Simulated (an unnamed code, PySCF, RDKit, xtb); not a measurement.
# CH4BFS: from the formula to a structure, part 2 of 2

Only the formula CH4BFS is given. Aim: find the structure of lowest free energy at 298.15 K, then its properties.

xtb, the unnamed code and PySCF; isolated molecules.

## Step 12: Putting it together

Energies in kcal/mol from c730a; G adds the thermal terms to the CCSD(T)/def2-TZVP energy. The columns left of the relaxed level are at the tight-binding geometries.

```csv
label,SMILES,spin,GFN2-xTB,HF/STO-3G,r2SCAN-D4/def2-SVP,PBE0-D3(BJ)/def2-SVP,HF/def2-TZVP,MP2/def2-TZVP,CCSD(T)/def2-TZVP,G,share at equilibrium,T1
c730a,CB(F)S,singlet,0.0,0.0,0.0,0.0,0.0,0.0,0.0,0.0,100.0 %,0.013
c839,CSBF,singlet,0.9,8.1,16.9,16.6,14.8,14.3,14.3,14.9,< 0.1 %,0.013
c332a,CSBF,singlet,1.9,8.4,17.9,17.5,15.4,14.9,14.9,15.5,< 0.1 %,0.013
```

Lowest found: c730a, `CB(F)S`, a singlet of point group Cs. Bond lengths: C1–B2 1.562 Å, B2–F3 1.333 Å, B2–S4 1.806 Å, C1–H5 1.098 Å, C1–H6 1.103 Å, C1–H7 1.103 Å, S4–H8 1.351 Å. Angles: C1–B2–F3 119.8°, C1–B2–S4 121.6°, F3–B2–S4 118.6°, B2–C1–H5 114.1°, B2–C1–H6 109.4°, B2–C1–H7 109.4°, B2–S4–H8 96.4°, H5–C1–H6 108.6°, H5–C1–H7 108.6°, H6–C1–H7 106.3°.

```xyz
8

C    -1.5613    0.3556   -2.4371
B    -0.8083   -0.6879   -1.5524
F    -1.4775   -1.7097   -1.0174
S     0.9631   -0.5508   -1.2276
H    -0.9212    1.1569   -2.8296
H    -2.3779    0.8110   -1.8521
H    -2.0399   -0.1611   -3.2859
H     1.0604   -1.6556   -0.4557
```

## Step 13: Density, orbitals and dipole (PBE0/def2-TZVPD)

Input file input.yaml:

```yaml
crystal:
  periodic: [false, false, false]
  atoms:
    - {symbol: C, position_ang: [-1.561264, 0.355563, -2.437106]}
    - {symbol: B, position_ang: [-0.808349, -0.687886, -1.552366]}
    - {symbol: F, position_ang: [-1.477531, -1.709676, -1.017448]}
    - {symbol: S, position_ang: [0.963078, -0.550848, -1.227565]}
    - {symbol: H, position_ang: [-0.921226, 1.156891, -2.829593]}
    - {symbol: H, position_ang: [-2.377866, 0.811020, -1.852072]}
    - {symbol: H, position_ang: [-2.039949, -0.161066, -3.285941]}
    - {symbol: H, position_ang: [1.060363, -1.655648, -0.455736]}
basis:
  gaussian: {orbitals: def2-TZVPD}
hamiltonian: {xc: pbe0}
output: {forces: true, orbitals: {seedname: orbitals}}
```

Run with:

```console
dft run input.yaml --threads 2 --pin off --max-ram 4350MiB --events-out events.jsonl --progress --plain --runs-dir runs
```

The program printed, cut to the lines that bear on the results:

```text
Warning: RAYON_NUM_THREADS=2 ignored (pool sized by the plan → 2); use --threads N
Functional definition: PBE0
  name "PBE0"
[...]
1055 factors; their error is unknown
[...]
mean field -15327.08061829 eV, -563.2598236537 hartree, gradient 4.2e-5 eV, S^2 0.000000; 0 other end points of the search recorded, 0 dependent functions left out
[...]
reference -15327.08066522 eV, -563.2598253785 hartree; 20, 20 occupied and 176, 176 virtual orbitals, 1055 factors
[...]
Atom 3 at     0.963078    -0.550848    -1.227565 Å, force     0.009648    -0.149829     0.103651 eV/Å
Atom 4 at    -0.921226     1.156891    -2.829593 Å, force    -0.162306    -0.200868     0.098225 eV/Å
Atom 5 at    -2.377866     0.811020    -1.852072 Å, force     0.184606    -0.088260    -0.149317 eV/Å
Atom 6 at    -2.039949    -0.161066    -3.285941 Å, force     0.105844     0.137982     0.184338 eV/Å
Atom 7 at     1.060363    -1.655648    -0.455736 Å, force    -0.006982     0.150203    -0.103472 eV/Å
Dipole moment:    -0.031748     0.071828    -0.056195 e Å
```

Wall time 5.1 s (2 threads of Arm Neoverse V1, shared host).

## Step 14: Frequencies after a tight-binding relaxation (GFN2-xTB)

Input file start.xyz:

```xyz
8
c730a
C     -1.561264     0.355563    -2.437106
B     -0.808349    -0.687886    -1.552366
F     -1.477531    -1.709676    -1.017448
S      0.963078    -0.550848    -1.227565
H     -0.921226     1.156891    -2.829593
H     -2.377866     0.811020    -1.852072
H     -2.039949    -0.161066    -3.285941
H      1.060363    -1.655648    -0.455736
```

Run with:

```console
xtb start.xyz --gfn 2 --ohess tight
```

The program printed, cut to the lines that bear on the results:

```text
[...]
         ::                     SUMMARY                     ::
         :::::::::::::::::::::::::::::::::::::::::::::::::::::
         :: total energy             -13.457114305597 Eh    ::
         :: gradient norm              0.000134477365 Eh/a0 ::
         :: HOMO-LUMO gap              4.648832832079 eV    ::
         ::.................................................::
         :: SCC energy               -13.554829772545 Eh    ::
         :: -> isotropic ES            0.044687917195 Eh    ::
         :: -> anisotropic ES          0.001237984562 Eh    ::
         :: -> anisotropic XC          0.000846012276 Eh    ::
         :: -> dispersion             -0.003352498164 Eh    ::
         :: repulsion energy           0.097715466948 Eh    ::
         :: add. restraining           0.000000000000 Eh    ::
         :: total charge               0.000000000000 e     ::
         :::::::::::::::::::::::::::::::::::::::::::::::::::::
[...]
          | TOTAL ENERGY              -13.457114305597 Eh   |
          | TOTAL ENTHALPY            -13.398960363823 Eh   |
          | TOTAL FREE ENERGY         -13.434548626454 Eh   |
          | GRADIENT NORM               0.000134553610 Eh/α |
[...]
```

## Step 15: Electronic excitations (TD-B3LYP/def2-SVPD)

An in-house driver calls PySCF's response routines at TD-B3LYP/def2-SVPD; it has no typed input.

The program printed:

```text
coarse grid: 7368 points
cycle   1  E = -563.1759795391  dE =  2.302e-01  |g| = 5.073e-01  |ddm| = 3.453e+00
cycle   2  E = -563.1316029576  dE =  4.438e-02  |g| = 7.382e-01  |ddm| = 1.145e+00
cycle   3  E = -563.2284051295  dE = -9.680e-02  |g| = 8.767e-02  |ddm| = 6.047e-01
cycle   4  E = -563.2300532392  dE = -1.648e-03  |g| = 1.668e-02  |ddm| = 1.097e-01
cycle   5  E = -563.2301168320  dE = -6.359e-05  |g| = 3.321e-03  |ddm| = 1.970e-02
cycle   6  E = -563.2301198726  dE = -3.041e-06  |g| = 8.558e-04  |ddm| = 6.077e-03
final grid: 67256 points
cycle   7  E = -563.2870202899  dE = -2.405e-05  |g| = 4.122e-03  |ddm| = 4.822e-02
cycle   8  E = -563.2870183524  dE =  1.937e-06  |g| = 4.944e-03  |ddm| = 9.885e-03
cycle   9  E = -563.2870245760  dE = -6.224e-06  |g| = 2.999e-04  |ddm| = 5.252e-03
cycle  10  E = -563.2870245940  dE = -1.807e-08  |g| = 1.517e-04  |ddm| = 5.590e-04
cycle  11  E = -563.2870245993  dE = -5.258e-09  |g| = 3.037e-05  |ddm| = 1.808e-04
cycle  12  E = -563.2870245994  dE = -1.590e-10  |g| = 1.354e-05  |ddm| = 4.170e-05
converged SCF energy = -563.2870245994

Static polarisability (au): isotropic 49.313, principal 40.979 46.153 60.807

Singlet excitations
state   eV       nm        f      main configurations
  1   6.5677    188.8   0.02319   H->L+1 0.86, H->L+2 0.12
  2   6.7242    184.4   0.17751   H->L 0.93
  3   7.0321    176.3   0.00211   H-1->L 0.95
  4   7.2808    170.3   0.03847   H->L+2 0.76, H->L+1 0.11, H->L+3 0.10
  5   7.7560    159.9   0.00376   H->L+3 0.88, H->L+2 0.10
  6   7.8658    157.6   0.03607   H-1->L+1 0.98
  7   8.2762    149.8   0.00092   H->L+4 0.94
  8   8.4878    146.1   0.00375   H-2->L 0.90

Triplet excitations (Tamm-Dancoff, eV): 5.5039 6.1664 6.5634
```

The roots found:

```csv
excited state,energy (eV),strength
1,6.568,0.0232
2,6.724,0.1775
3,7.032,0.0021
4,7.281,0.0385
5,7.756,0.0038
6,7.866,0.0361
7,8.276,0.0009
8,8.488,0.0037
```

## Step 16: NMR shieldings (GIAO PBE0/pcSseg-1)

An in-house driver calls PySCF's response routines at GIAO PBE0/pcSseg-1; it has no typed input.

The program printed:

```text
coarse grid: 7368 points
cycle   1  E = -563.0691668412  dE =  2.595e-01  |g| = 4.970e-01  |ddm| = 2.367e+00
cycle   2  E = -563.0449830439  dE =  2.418e-02  |g| = 6.689e-01  |ddm| = 7.693e-01
cycle   3  E = -563.1167461971  dE = -7.176e-02  |g| = 7.171e-02  |ddm| = 4.329e-01
cycle   4  E = -563.1178059138  dE = -1.060e-03  |g| = 1.899e-02  |ddm| = 7.033e-02
cycle   5  E = -563.1178759669  dE = -7.005e-05  |g| = 2.573e-03  |ddm| = 1.476e-02
cycle   6  E = -563.1178775815  dE = -1.615e-06  |g| = 1.351e-03  |ddm| = 4.289e-03
final grid: 67256 points
cycle   7  E = -563.1457283607  dE = -2.459e-05  |g| = 7.459e-03  |ddm| = 1.896e-02
cycle   8  E = -563.1457227828  dE =  5.578e-06  |g| = 8.737e-03  |ddm| = 1.395e-02
cycle   9  E = -563.1457415910  dE = -1.881e-05  |g| = 5.815e-04  |ddm| = 7.932e-03
cycle  10  E = -563.1457416571  dE = -6.612e-08  |g| = 1.395e-04  |ddm| = 5.528e-04
cycle  11  E = -563.1457416597  dE = -2.568e-09  |g| = 5.703e-05  |ddm| = 1.133e-04
cycle  12  E = -563.1457416604  dE = -7.017e-10  |g| = 1.339e-05  |ddm| = 5.168e-05
converged SCF energy = -563.1457416604

GIAO shielding tensors (ppm)
atom      isotropic    diamagn.    paramagn.     s11        s22        s33       span
  0 C      179.178     253.143     -73.965    167.650    177.896    191.988     24.338
  1 B       46.063     191.356    -145.293    -14.591     69.240     83.540     98.132
  2 F      200.024     469.663    -269.639     53.594    128.840    417.637    364.043
  3 S      570.387    1058.857    -488.470    352.155    588.917    770.089    417.934
  4 H       30.533      30.212       0.320     26.333     30.033     35.232      8.899
  5 H       30.636      29.936       0.701     27.049     27.880     36.980      9.932
  6 H       30.636      26.234       4.403     27.049     27.880     36.980      9.932
  7 H       28.618      30.707      -2.088     22.960     25.386     37.509     14.550
```

Isotropic shieldings, averaged over atoms that the bond graph makes equivalent (absolute, not shifts):

```
     atoms  shielding (ppm)
        C1            179.2
        B2             46.1
        F3            200.0
        S4            570.4
H5, H6, H7            30.60
        H8            28.62
```

## Step 17: The cation at the same geometry (PBE0/def2-TZVPD)

input.yaml, as its differences from that of step 13:

```diff
@@ -1 +1,3 @@
+basis:
+  gaussian: {orbitals: def2-TZVPD}
 crystal:
@@ -11,5 +13,4 @@
     - {symbol: H, position_ang: [1.060363, -1.655648, -0.455736]}
-basis:
-  gaussian: {orbitals: def2-TZVPD}
-hamiltonian: {xc: pbe0}
-output: {forces: true, orbitals: {seedname: orbitals}}
+total_charge: 1
+magnetization: {spin_polarized: true, initial_magnetization: 1}
+hamiltonian: {xc: {name: PBE0}}
```

Run with:

```console
dft run input.yaml --threads 2 --pin off --max-ram 4350MiB --events-out events.jsonl --progress --plain --runs-dir runs
```

The program printed, cut to the lines that bear on the results:

```text
Warning: RAYON_NUM_THREADS=2 ignored (pool sized by the plan → 2); use --threads N
[... 2 set-up lines as earlier in the session ...]
[...]
1055 factors; their error is unknown
[...]
mean field -15316.62439114 eV, -562.8755643934 hartree, gradient 1.6e-5 eV, S^2 0.755787; 2 other end points of the search recorded, 0 dependent functions left out
reference -15316.62442518 eV, -562.8755656443 hartree; 20, 19 occupied and 176, 177 virtual orbitals, 1055 factors
Total energy: -15316.62442518 eV, -562.8755656443 hartree
```

It took 9.6 s on 2 threads of Arm Neoverse V1, shared host; peak memory 0.51 GiB.

Difference from the parent: 10.46 eV.

## Step 18: The anion at the same geometry (PBE0/def2-TZVPD)

input.yaml, as its differences from that of step 17:

```diff
@@ -1,3 +1 @@
-basis:
-  gaussian: {orbitals: def2-TZVPD}
 crystal:
@@ -13,4 +11,12 @@
     - {symbol: H, position_ang: [1.060363, -1.655648, -0.455736]}
-total_charge: 1
-magnetization: {spin_polarized: true, initial_magnetization: 1}
-hamiltonian: {xc: {name: PBE0}}
+basis:
+  gaussian:
+    orbitals: def2-TZVPD
+total_charge: -1
+magnetization:
+  spin_polarized: true
+  initial_magnetization: 1
+hamiltonian:
+  xc: {name: PBE0}
+scf:
+  lower_state_search: off
```

Run with:

```console
dft run input.yaml --threads 2 --pin off --max-ram 4350MiB --events-out events.jsonl --progress --plain --runs-dir runs
```

The program printed, cut to the lines that bear on the results:

```text
Warning: RAYON_NUM_THREADS=2 ignored (pool sized by the plan → 2); use --threads N
[... 2 set-up lines as earlier in the session ...]
[...]
1055 factors; their error is unknown
[...]
a density is far from that of the atoms, so the factors are made again for it
1349 factors; integrals over basis functions are off by at most 6.3e-4 eV
mean field -15326.43348162 eV, -563.2360418198 hartree, gradient 3.7e-6 eV, S^2 0.750140; 0 other end points of the search recorded, 0 dependent functions left out
reference -15326.43351122 eV, -563.2360429074 hartree; 21, 20 occupied and 175, 176 virtual orbitals, 1349 factors
Total energy: -15326.43351122 eV, -563.2360429074 hartree
Checks for a lower state left out: stability, starts, cluster_reference, orbital_swaps, neighbouring_geometries, increment
```

Run time: 8.7 s. Hardware: 2 threads of Arm Neoverse V1, shared host.

Parent less the species with the added electron: -0.65 eV. The extra electron isn't bound at this geometry, so the number measures the basis, not the molecule.

## Step 19: The triplet at the same geometry (PBE0/def2-TZVPD)

input.yaml, as its differences from that of step 18:

```diff
@@ -14,9 +14,6 @@
     orbitals: def2-TZVPD
-total_charge: -1
 magnetization:
   spin_polarized: true
-  initial_magnetization: 1
+  initial_magnetization: 2
 hamiltonian:
   xc: {name: PBE0}
-scf:
-  lower_state_search: off
```

Run with:

```console
dft run input.yaml --threads 2 --pin off --max-ram 4350MiB --events-out events.jsonl --progress --plain --runs-dir runs
```

The program printed, cut to the lines that bear on the results:

```text
Warning: RAYON_NUM_THREADS=2 ignored (pool sized by the plan → 2); use --threads N
[... 2 set-up lines as earlier in the session ...]
[...]
1055 factors; their error is unknown
[...]
mean field -15321.39485802 eV, -563.0508758179 hartree, gradient 8.4e-6 eV, S^2 2.010542; 7 other end points of the search recorded, 0 dependent functions left out
reference -15321.39490962 eV, -563.0508777142 hartree; 21, 19 occupied and 175, 177 virtual orbitals, 1055 factors
Total energy: -15321.39490962 eV, -563.0508777142 hartree
```

Run time: 24 s. Hardware: 2 threads of Arm Neoverse V1, shared host; peak memory 0.7 GiB.

It lies 5.69 eV above the singlet.

## Step 20: Stability of the closed-shell solution (PBE0/def2-SVP)

Input file calc.py:

```python
from pyscf import gto, dft

molecule = gto.Mole()
molecule.atom = [
    ('C', (-1.561264, 0.355563, -2.437106)),
    ('B', (-0.808349, -0.687886, -1.552366)),
    ('F', (-1.477531, -1.709676, -1.017448)),
    ('S', (0.963078, -0.550848, -1.227565)),
    ('H', (-0.921226, 1.156891, -2.829593)),
    ('H', (-2.377866, 0.811020, -1.852072)),
    ('H', (-2.039949, -0.161066, -3.285941)),
    ('H', (1.060363, -1.655648, -0.455736)),
]
molecule.basis = 'def2-svp'
molecule.verbose = 3
molecule.max_memory = 3100
molecule.build()

mf = dft.RKS(molecule)
mf.xc = 'pbe0'
mf = mf.density_fit(auxbasis='def2-universal-jkfit')
mf.max_cycle = 100
mf.grids.level = 3
mf.kernel()
if not mf.converged:
    mf = mf.newton().run(mf.mo_coeff, mf.mo_occ)

energy = mf.e_tot
print('E(%s) = %.9f' % ('PBE0', energy))
mo_i, mo_e, stable_i, stable_e = mf.stability(internal=True, external=True, return_status=True)
print('stable: internal', stable_i, 'external', stable_e)
```

Run with:

```console
OMP_NUM_THREADS=2 python calc.py
```

The program printed:

```text
converged SCF energy = -562.931511290817
E(PBE0) = -562.931511291
<class 'pyscf.df.df_jk.DFRKS'> wavefunction is stable in the internal stability analysis
<class 'pyscf.df.df_jk.DFRKS'> wavefunction is stable in the real -> complex stability analysis
<class 'pyscf.df.df_jk.DFRKS'> wavefunction is stable in the RHF/RKS -> UHF/UKS stability analysis
stable: internal True external True
```

## Step 21: Summary of results

What follows sums up all 2 parts.

```
                                                       quantity                                                                                value
                                         lowest structure found                                                                  CB(F)S, singlet, Cs
                                                  next finalist                                             CSBF, singlet, 14.9 kcal/mol higher in G
                      share at equilibrium, among the finalists                                                                              100.0 %
                                                         funnel  57 starts, 42 minima at GFN2-xTB, 15 screening runs, 1 rescued, 3 relaxed, 3 ranked
harmonic wavenumbers, lowest and highest (PBE0-D3(BJ)/def2-SVP)                                                                     98 and 3182 cm⁻¹
                            rotational constants, same geometry                                                         0.2861, 0.1464, 0.09862 cm⁻¹
                                dipole moment (PBE0/def2-TZVPD)                                                                               0.46 D
                                  HOMO energy (PBE0/def2-TZVPD)                                                                             -8.08 eV
                                  LUMO energy (PBE0/def2-TZVPD)                                                                             -0.27 eV
                                HOMO–LUMO gap (PBE0/def2-TZVPD)                                                                              7.81 eV
                         lowest excitation (TD-B3LYP/def2-SVPD)                                                                  6.57 eV (f = 0.023)
                   strongest of the states computed, same level                                                                  6.72 eV (f = 0.178)
            lowest triplet excitation, same level, Tamm-Dancoff                                                                              5.50 eV
                                     vertical ionisation energy                                                                             10.46 eV
                                     vertical electron affinity                                   -0.65 eV (unbound: the value depends on the basis)
                                  vertical triplet less singlet                                                                             +5.69 eV
```

**Reading.** The lowest structure found is `CB(F)S`. Among the finalists first place is clear (14.9 kcal/mol); structures outside the list aren't covered. GFN2-xTB, HF/STO-3G, r2SCAN-D4/def2-SVP, PBE0-D3(BJ)/def2-SVP, HF/def2-TZVP and MP2/def2-TZVP already put its bonding pattern lowest among the structures in one piece. 3 minima inside the window were never screened. Lowest found is not proven lowest: the search is finite, and each finalist counts with one conformer. Patterns outside the rules of the enumeration were met only by chance.
